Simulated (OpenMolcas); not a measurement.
**A workflow on B**

We compute a series of 9 runs (ROHF/def2-SVP, CASSCF(3,4)/def2-SVP, CASPT2(3,4)/def2-SVP, CASPT2[IPEA 0](3,4)/def2-SVP, SC-NEVPT2(3,4)/def2-SVP, PC-NEVPT2(3,4)/def2-SVP, MC-PDFT[tPBE](3,4)/def2-SVP, MC-PDFT[ftPBE](3,4)/def2-SVP, and more) of B. 

The calculation is run with OpenMolcas 26.06.

88 further runs of the same task are left out: 88 set aside as unsound or not needed.

**1. A single-point energy at ROHF/def2-SVP (run 1)**

Input file step1.input:

```
&gateway
baslib
$CurrDir
coord
1
angstrom
B        0.000000       0.000000       0.000000
basis
def2-SVP
group
NoSym
&seward
&scf
uhf
spin
2
prorbitals
1 2
&rasscf
fileorb
$Project.UnaOrb
spin
2
nactel
1 0 0
inactive
2
ras2
1
outorbitals
Canonical
orblisting
NoCore
```

The basis set def2-SVP is read from a file made from the Basis Set Exchange's data (not shown).

Run with:

```sh
$ export MOLCAS_MEM=1860
$ pymolcas step1.input > step1.log
```

The log of the run:

```text
--- Start Module: gateway ---
[...]
--- Stop Module: gateway /rc=_RC_ALL_IS_WELL_ ---
[...]
      Basis functions           14
[...]
--- Start Module: scf ---
[...]
       Convergence after   8 Iterations
[...]
::    Total SCF energy                                -24.5005548242
[...]
      Total spin, S                                     0.5028143485
[...]
--- Stop Module: scf /rc=_RC_ALL_IS_WELL_ ---
--- Start Module: rasscf ---
[...]
      Number of active orbitals                  1
[...]
      Spin quantum number                      0.5
[...]
      Active orbitals                            1
[...]
      Number of CSFs                             1
[...]
      Number of root(s) required                 1
[...]
      Convergence after  7 iterations
[...]
      printout of CI-coefficients larger than  0.05 for root  1
      energy=     -24.497578
      conf/sym  1     Coeff  Weight
             1  u   1.00000 1.00000
      Natural orbitals and occupation numbers for root  1
      sym 1:   1.000000
      ************************************************************************************************************************
      *                                                    Final results                                                     *
[...]
::    RASSCF root number  1 Total energy:    -24.49757764
[...]
      Total electronic charge=    5.000000
      Total            charge=    0.000000
[...]
      Dipole Moment (debye):
      Origin of the operator (angstrom)=    0.0000    0.0000    0.0000
                   X=  4.0722E-16               Y=  5.1574E-16               Z=  5.4175E-16           Total=  8.5165E-16
      Quadrupole Moment (debye*angstrom):
[...]
--- Stop Module: rasscf /rc=_RC_ALL_IS_WELL_ ---
[...]
```

Run time: 2.6 s. Hardware: 1 thread of AMD EPYC 7R43 (Zen 3), shared host; peak memory 0.37 GiB.

**2. The B atom: a single-point energy at CASSCF(3,4)/def2-SVP (run 2)**

Input file step2.inp:

```
* B CASSCF
>>> EXPORT MOLCAS_PRINT=2

&GATEWAY
  BASLIB=$CurrDir
  COORD
  1
  angstrom
  B        0.000000       0.000000       0.000000
  BASIS=def2-SVP
  GROUP=NoSym

&SEWARD

&RASSCF
  FILEORB=$CurrDir/step1.RasOrb
  SPIN=2
  NACTEL=3 0 0
  INACTIVE=1
  RAS2=4
  ORBLISTING=NoCore
  ORBAPPEAR=Compact
```

The basis set def2-SVP is read from a file made from the Basis Set Exchange's data (not shown).

Run with:

```sh
$ export MOLCAS_MEM=1860
$ pymolcas step2.inp > step2.log
```

The log of the run:

```text
--- Start Module: gateway ---
[...]
--- Stop Module: gateway /rc=_RC_ALL_IS_WELL_ ---
--- Start Module: seward ---
[...]
      Basis functions           14
--- Stop Module: seward /rc=_RC_ALL_IS_WELL_ ---
--- Start Module: rasscf ---
[...]
      Number of active orbitals                  4
[...]
      Spin quantum number                      0.5
[...]
      Active orbitals                            4
[...]
      Number of CSFs                            20
[...]
      Number of root(s) required                 1
[...]
      Convergence after  9 iterations
[...]
      printout of CI-coefficients larger than  0.05 for root  1
      energy=     -24.531665
      conf/sym  1111     Coeff  Weight
             1  2u00  -0.97112 0.94308
            15  0u20  -0.16871 0.02846
            18  0u02  -0.16871 0.02846
      Natural orbitals and occupation numbers for root  1
      sym 1:   1.886151   1.000000   0.056925   0.056925
      ************************************************************************************************************************
      *                                                    Final results                                                     *
[...]
::    RASSCF root number  1 Total energy:    -24.53166521
[...]
      Total electronic charge=    5.000000
      Total            charge=   -0.000000
[...]
      Dipole Moment (debye):
      Origin of the operator (angstrom)=    0.0000    0.0000    0.0000
                   X=  2.1422E-14               Y=  9.7185E-15               Z= -9.3115E-15           Total=  2.5299E-14
      Quadrupole Moment (debye*angstrom):
[...]
--- Stop Module: rasscf /rc=_RC_ALL_IS_WELL_ ---
[...]
```

Wall time 2.1 s (1 thread of AMD EPYC 7R43 (Zen 3), shared host); peak memory 0.37 GiB.

**3. The B atom: a single-point energy at CASPT2(3,4)/def2-SVP (run 3)**

Input file step3.inp:

```
>>> EXPORT MOLCAS_PRINT=2
&GATEWAY
BasLib=$CurrDir
Coord
1
angstrom
B        0.000000       0.000000       0.000000
Basis=def2-SVP
Group=NoSym
&SEWARD
&RASSCF
FileOrb=$CurrDir/step2.RasOrb
Spin=2
Nactel=3 0 0
Inactive=1
Ras2=4
OrbListing=NoCore
OrbAppear=Compact
&CASPT2
IPEA=0.25
Imaginary=0.1
Frozen=1
```

The basis set def2-SVP is read from a file made from the Basis Set Exchange's data (not shown).

Run the same way, it converges to -24.55136 Eh (log not shown).

Runs 4 to 8 aren't shown in full; the table further down has their settings and results.

**4. The B atom: a single-point energy at MRCI(3,4)/def2-SVP (run 9)**

Input file step9.input:

```
* B MRCI

&gateway
 baslib = $CurrDir
 coord
 1
 angstrom
 B        0.000000       0.000000       0.000000
 basis = def2-SVP
 group = NoSym

&seward

&rasscf
 fileorb = $CurrDir/step2.RasOrb
 spin = 2
 nactel = 3 0 0
 inactive = 1
 ras2 = 4
 orblisting = NoCore
 orbappear = Compact

&motra
 lumorb
 frozen = 1

&guga
 electrons = 3
 spin = 2
 inactive = 0
 active = 4
 ciall = 1

&mrci
 sdci
```

The basis set def2-SVP is read from a file made from the Basis Set Exchange's data (not shown).

Run the same way, it converges to -24.55873 Eh (log not shown).

**5. The series**

```
run                         level   active rule  inactive  energy (Eh)  dipole moment (D) of the reference  wall time
  1                 ROHF/def2-SVP             –         –   -24.497578                                0.00      2.6 s
  2          CASSCF(3,4)/def2-SVP  full valence         1   -24.531665                                0.00      2.1 s
  3          CASPT2(3,4)/def2-SVP  full valence         1   -24.551362                                0.00      2.1 s
  4  CASPT2[IPEA 0](3,4)/def2-SVP  full valence         1   -24.554062                                0.00      2.1 s
  5       SC-NEVPT2(3,4)/def2-SVP  full valence         1   -24.551458                                0.00      2.1 s
  6       PC-NEVPT2(3,4)/def2-SVP  full valence         1   -24.551497                                0.00      2.1 s
  7   MC-PDFT[tPBE](3,4)/def2-SVP  full valence         1   -24.585077                                0.00      2.4 s
  8  MC-PDFT[ftPBE](3,4)/def2-SVP  full valence         1   -24.594698                                0.00      2.4 s
  9            MRCI(3,4)/def2-SVP  full valence         1   -24.558727                                0.00      2.4 s
```

**6. Summary of results**

```
                                     quantity         value
                  B atom, run 9: total energy  -24.55873 Eh
B atom, run 9: dipole moment (CASSCF density)        0.00 D
```

**Reading.** Below the ROHF energy at the same shape and in the same basis (def2-SVP): CASSCF(3,4) -34.1 mEh; CASPT2(3,4) -53.8 mEh; CASPT2[IPEA 0](3,4) -56.5 mEh; SC-NEVPT2(3,4) -53.9 mEh; PC-NEVPT2(3,4) -53.9 mEh; MRCI(3,4) -61.1 mEh. Active-space methods hold only the correlation inside their space unless a perturbation or CI step follows. All runs together took 20 s, the longest 2.6 s.
